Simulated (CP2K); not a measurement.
**UBLYP-D3(BJ)/DZVP-MOLOPT-SR-GTH (core potential) run of GeNH3Cl (SMILES [NH2][GeH][Cl])**

What is the vertical doublet–quartet gap of GeNH3Cl at UBLYP-D3(BJ)/DZVP-MOLOPT-SR-GTH (core potential)? 

Program for the calculation: CP2K 2026.2.

1 further run of the same task is left out (set aside as unsound or not needed).

**1. The molecule**

GeNH3Cl has 6 atoms, charge 0, and is taken as a doublet. As SMILES, `[NH2][GeH][Cl]`. Geometry: relaxed at PBE0-D4/def2-TZVP. This is one conformer, not always the lowest.

Bond lengths: N1–Ge2 1.836 Å, Ge2–Cl3 2.169 Å, N1–H4 1.011 Å, N1–H5 1.011 Å, Ge2–H6 1.560 Å. Angles: N1–Ge2–Cl3 104.1°, N1–Ge2–H6 106.5°, Cl3–Ge2–H6 107.8°, Ge2–N1–H4 115.7°, Ge2–N1–H5 115.6°, H4–N1–H5 109.9°.

**2. The energy at UBLYP-D3(BJ)/DZVP-MOLOPT-SR-GTH (core potential)**

Contents of qs.inp:

```
&GLOBAL
  PROJECT qs
  RUN_TYPE ENERGY
  PRINT_LEVEL MEDIUM
&END GLOBAL

&FORCE_EVAL
  METHOD Quickstep
  &DFT
    BASIS_SET_FILE_NAME BASIS_MOLOPT
    POTENTIAL_FILE_NAME GTH_POTENTIALS
    CHARGE 0
    MULTIPLICITY 2
    UKS T
    ! Quickstep
    &QS
      METHOD GPW
      EPS_DEFAULT 1.0E-10
    &END QS
    ! real-space grids
    &MGRID
      CUTOFF 400
      REL_CUTOFF 50
      NGRIDS 4
    &END MGRID
    &POISSON
      PERIODIC NONE
      POISSON_SOLVER MULTIPOLE
    &END POISSON
    ! SCF settings
    &SCF
      SCF_GUESS ATOMIC
      EPS_SCF 1.0E-05
      MAX_SCF 40
      &OT ON
        MINIMIZER DIIS
        PRECONDITIONER FULL_ALL
      &END OT
      &OUTER_SCF
        EPS_SCF 1.0E-05
        MAX_SCF 2
      &END OUTER_SCF
    &END SCF
    &XC
      &XC_FUNCTIONAL BLYP
      &END XC_FUNCTIONAL
      &VDW_POTENTIAL
        POTENTIAL_TYPE PAIR_POTENTIAL
        &PAIR_POTENTIAL
          TYPE DFTD3(BJ)
          PARAMETER_FILE_NAME dftd3.dat
          REFERENCE_FUNCTIONAL BLYP
          R_CUTOFF 15
        &END PAIR_POTENTIAL
      &END VDW_POTENTIAL
    &END XC
    &PRINT
      &MOMENTS
        PERIODIC F
        REFERENCE COM
        MAX_MOMENT 1
      &END MOMENTS
      &MO_CUBES
        NLUMO 2
        NHOMO -1
        WRITE_CUBE F
      &END MO_CUBES
      &HIRSHFELD OFF
      &END HIRSHFELD
    &END PRINT
  &END DFT
  &SUBSYS
    ! vacuum box
    &CELL
      ABC [angstrom] 9.2 10.1 9.7
      PERIODIC NONE
    &END CELL
    &COORD
      UNIT bohr
      N     -0.8433848     0.6007439    -1.4896711
      Ge     0.1424853    -0.2853486     1.7160603
      Cl     2.3489296    -3.6980051     1.1778663
      H     -1.8604354     2.2132472    -1.6278101
      H     -1.6793996    -0.7829135    -2.5080445
      H      1.9713623     1.8313336     2.6442938
    &END COORD
    &TOPOLOGY
      &CENTER_COORDINATES
      &END CENTER_COORDINATES
    &END TOPOLOGY
    &KIND N
      BASIS_SET DZVP-MOLOPT-SR-GTH-q5
      POTENTIAL GTH-BLYP-q5
    &END KIND
    &KIND Ge
      BASIS_SET DZVP-MOLOPT-SR-GTH-q4
      POTENTIAL GTH-BLYP-q4
    &END KIND
    &KIND Cl
      BASIS_SET DZVP-MOLOPT-SR-GTH-q7
      POTENTIAL GTH-BLYP-q7
    &END KIND
    &KIND H
      BASIS_SET DZVP-MOLOPT-SR-GTH-q1
      POTENTIAL GTH-BLYP-q1
    &END KIND
  &END SUBSYS
&END FORCE_EVAL
```

On the command line:

```bash
OMP_NUM_THREADS=1 cp2k.psmp -i qs.inp > qs.out 2>&1
```

Standard output:

```text
CP2K| version string:                                       CP2K version 2026.2
[...]
 GLOBAL| Method name                                                        CP2K
[...]
 GLOBAL| Run type                                                         ENERGY
[...]
 DFT| Spin unrestricted (spin-polarized) Kohn-Sham calculation               UKS
 DFT| Multiplicity                                                             2
[...]
 DFT| Charge                                                                   0
[...]
 FUNCTIONAL| BECKE88:
 FUNCTIONAL| LYP:
[...]
 QS| Method:                                                                 GPW
[...]
 QS| Density cutoff [a.u.]:                                                200.0
[...]
 QS| Relative density cutoff [a.u.]:                                        25.0
[...]
                             - Atoms:                                          6
[...]
                             - Spherical basis functions:                     54
[...]
 Number of electrons:                                                         10
[...]
     1 OT DIIS     0.15E+00    1.7     0.12279675       -29.0908555717 -2.91E+01
[...]
    18 OT DIIS     0.15E+00    1.8     0.00000734       -30.5418592872 -3.25E-08
  *** SCF run converged in    18 steps ***
[...]
  Overlap energy of the core charge distribution:               0.00000068280633
  Self energy of the core charge distribution:                -71.23495826124373
  Core Hamiltonian energy:                                     18.68263646327741
  Hartree energy:                                              29.62557486739920
  Exchange-correlation energy:                                 -7.60540016959153
  Dispersion energy:                                           -0.00971286983243
  Total energy:                                               -30.54185928718475
[...]
                     Mulliken Population Analysis
 #  Atom  Element  Kind  Atomic population (alpha,beta) Net charge  Spin moment
       1     N        1         2.801399     2.587143    -0.388542     0.214255
       2     Ge       2         2.067499     1.490837     0.441665     0.576662
       3     Cl       3         3.709475     3.614707    -0.324182     0.094768
       4     H        4         0.444304     0.451241     0.104455    -0.006937
       5     H        4         0.440047     0.446340     0.113613    -0.006292
       6     H        4         0.537277     0.409733     0.052991     0.127544
 # Total charge and spin       10.000000     9.000000     0.000000     1.000000
[...]
  Dipole moment [Debye]
    X= -0.2158706E+01 Y=  0.1964113E+01 Z= -0.1512875E+00  Total=      2.9224367
[...]
 HOMO - LUMO gap [eV] :    3.103437
 ENERGY| Total FORCE_EVAL ( QS ) energy [hartree]            -30.541859287184753
[...]
```

Wall time 35 s (1 thread of Arm Neoverse V1, shared host); peak memory 0.98 GiB.

**3. The quartet at the same level**

Contents of run.inp:

```
&FORCE_EVAL
  METHOD QS
  &DFT
    BASIS_SET_FILE_NAME BASIS_MOLOPT
    POTENTIAL_FILE_NAME GTH_POTENTIALS
    CHARGE 0
    MULTIPLICITY 4
    LSD T
    # Quickstep
    &QS
      METHOD GPW
      EPS_DEFAULT 1.0E-10
    &END QS
    # plane-wave cutoff in Ry
    &MGRID
      CUTOFF 400
      REL_CUTOFF 50
      NGRIDS 4
    &END MGRID
    &POISSON
      PERIODIC NONE
      POISSON_SOLVER MULTIPOLE
    &END POISSON
    &SCF
      SCF_GUESS ATOMIC
      EPS_SCF 1.0E-05
      MAX_SCF 40
      &OT ON
        MINIMIZER DIIS
        PRECONDITIONER FULL_ALL
      &END OT
      &OUTER_SCF
        EPS_SCF 1.0E-05
        MAX_SCF 2
      &END OUTER_SCF
    &END SCF
    # exchange and correlation
    &XC
      &XC_FUNCTIONAL BLYP
      &END XC_FUNCTIONAL
      &VDW_POTENTIAL
        POTENTIAL_TYPE PAIR_POTENTIAL
        &PAIR_POTENTIAL
          TYPE DFTD3(BJ)
          PARAMETER_FILE_NAME dftd3.dat
          REFERENCE_FUNCTIONAL BLYP
          R_CUTOFF 15
        &END PAIR_POTENTIAL
      &END VDW_POTENTIAL
    &END XC
    &PRINT
      &MOMENTS
        PERIODIC F
        REFERENCE COM
        MAX_MOMENT 1
      &END MOMENTS
      &MO_CUBES
        NLUMO 2
        NHOMO -1
        WRITE_CUBE F
      &END MO_CUBES
      &HIRSHFELD OFF
      &END HIRSHFELD
    &END PRINT
  &END DFT
  # atoms, cell and kinds
  &SUBSYS
    # box in angstrom
    &CELL
      ABC [angstrom] 9.2 10.1 9.7
      PERIODIC NONE
    &END CELL
    &COORD
      N      4.024450     5.760750     4.025650
      Ge     4.546150     5.291850     5.722050
      Cl     5.713750     3.485950     5.437250
      H      3.486250     6.614050     3.952550
      H      3.582050     5.028550     3.486750
      H      5.513950     6.411950     6.213250
    &END COORD
    &KIND N
      BASIS_SET DZVP-MOLOPT-SR-GTH-q5
      POTENTIAL GTH-BLYP-q5
    &END KIND
    &KIND Ge
      BASIS_SET DZVP-MOLOPT-SR-GTH-q4
      POTENTIAL GTH-BLYP-q4
    &END KIND
    &KIND Cl
      BASIS_SET DZVP-MOLOPT-SR-GTH-q7
      POTENTIAL GTH-BLYP-q7
    &END KIND
    &KIND H
      BASIS_SET DZVP-MOLOPT-SR-GTH-q1
      POTENTIAL GTH-BLYP-q1
    &END KIND
  &END SUBSYS
&END FORCE_EVAL
&GLOBAL
  PROJECT_NAME run
  RUN_TYPE ENERGY
  PRINT_LEVEL MEDIUM
&END GLOBAL
```

On the command line:

```bash
OMP_NUM_THREADS=1 cp2k.psmp -i run.inp -o run.out
```

Standard output (excerpt; [...] marks lines left out):

```text
CP2K| version string:                                       CP2K version 2026.2
[...]
 GLOBAL| Method name                                                        CP2K
[...]
 GLOBAL| Run type                                                         ENERGY
[...]
 DFT| Spin unrestricted (spin-polarized) Kohn-Sham calculation               UKS
 DFT| Multiplicity                                                             4
[...]
 DFT| Charge                                                                   0
[...]
 FUNCTIONAL| BECKE88:
 FUNCTIONAL| LYP:
[...]
 QS| Method:                                                                 GPW
[...]
 QS| Density cutoff [a.u.]:                                                200.0
[...]
 QS| Relative density cutoff [a.u.]:                                        25.0
[...]
                             - Atoms:                                          6
[...]
                             - Spherical basis functions:                     54
[...]
 Number of electrons:                                                         11
[...]
     1 OT DIIS     0.15E+00    1.6     0.11522429       -29.0212320425 -2.90E+01
[...]
     4 OT DIIS     0.15E+00    1.7     0.00000963       -30.3076234218 -5.37E-08
  *** SCF run converged in     4 steps ***
[...]
  Overlap energy of the core charge distribution:               0.00000068280621
  Self energy of the core charge distribution:                -71.23495826124373
  Core Hamiltonian energy:                                     18.91444355192471
  Hartree energy:                                              29.61134429622775
  Exchange-correlation energy:                                 -7.58874082165778
  Dispersion energy:                                           -0.00971286985181
  Total energy:                                               -30.30762342179465
[...]
                     Mulliken Population Analysis
 #  Atom  Element  Kind  Atomic population (alpha,beta) Net charge  Spin moment
       1     N        1         2.893198     2.308833    -0.202031     0.584365
       2     Ge       2         2.784380     1.229843    -0.014223     1.554538
       3     Cl       3         3.882048     3.212818    -0.094866     0.669231
[...]
  Dipole moment [Debye]
    X= -0.2021690E+01 Y=  0.1104227E+01 Z= -0.2245438E+01  Total=      3.2169150
[...]
 HOMO - LUMO gap [eV] :    0.281198
 ENERGY| Total FORCE_EVAL ( QS ) energy [hartree]            -30.307623421794652
[...]
```

Wall time 80 s (1 thread of Arm Neoverse V1, shared host); peak memory 0.99 GiB.

**4. Outcome**

Level: UBLYP-D3(BJ)/DZVP-MOLOPT-SR-GTH (core potential).

| quantity | value |
| --- | --- |
| doublet: total energy | -30.54186 Eh |
| doublet: dipole moment | 2.92 D |
| doublet: HOMO energy (highest over α and β) | -4.63 eV |
| doublet: LUMO energy (lowest over α and β) | -3.37 eV |
| doublet: dispersion energy | -25.50 kJ/mol |
| doublet: ⟨S²⟩ | 0.753 |
| quartet: total energy | -30.30762 Eh |
| quartet: dipole moment | 3.22 D |
| quartet: HOMO energy (highest over α and β) | -0.31 eV |
| quartet: dispersion energy | -25.50 kJ/mol |
| quartet: ⟨S²⟩ | 3.755 |
| vertical energy of the quartet above the doublet | 6.374 eV |

At this shape the quartet lies 6.37 eV (147 kcal/mol) above the doublet.
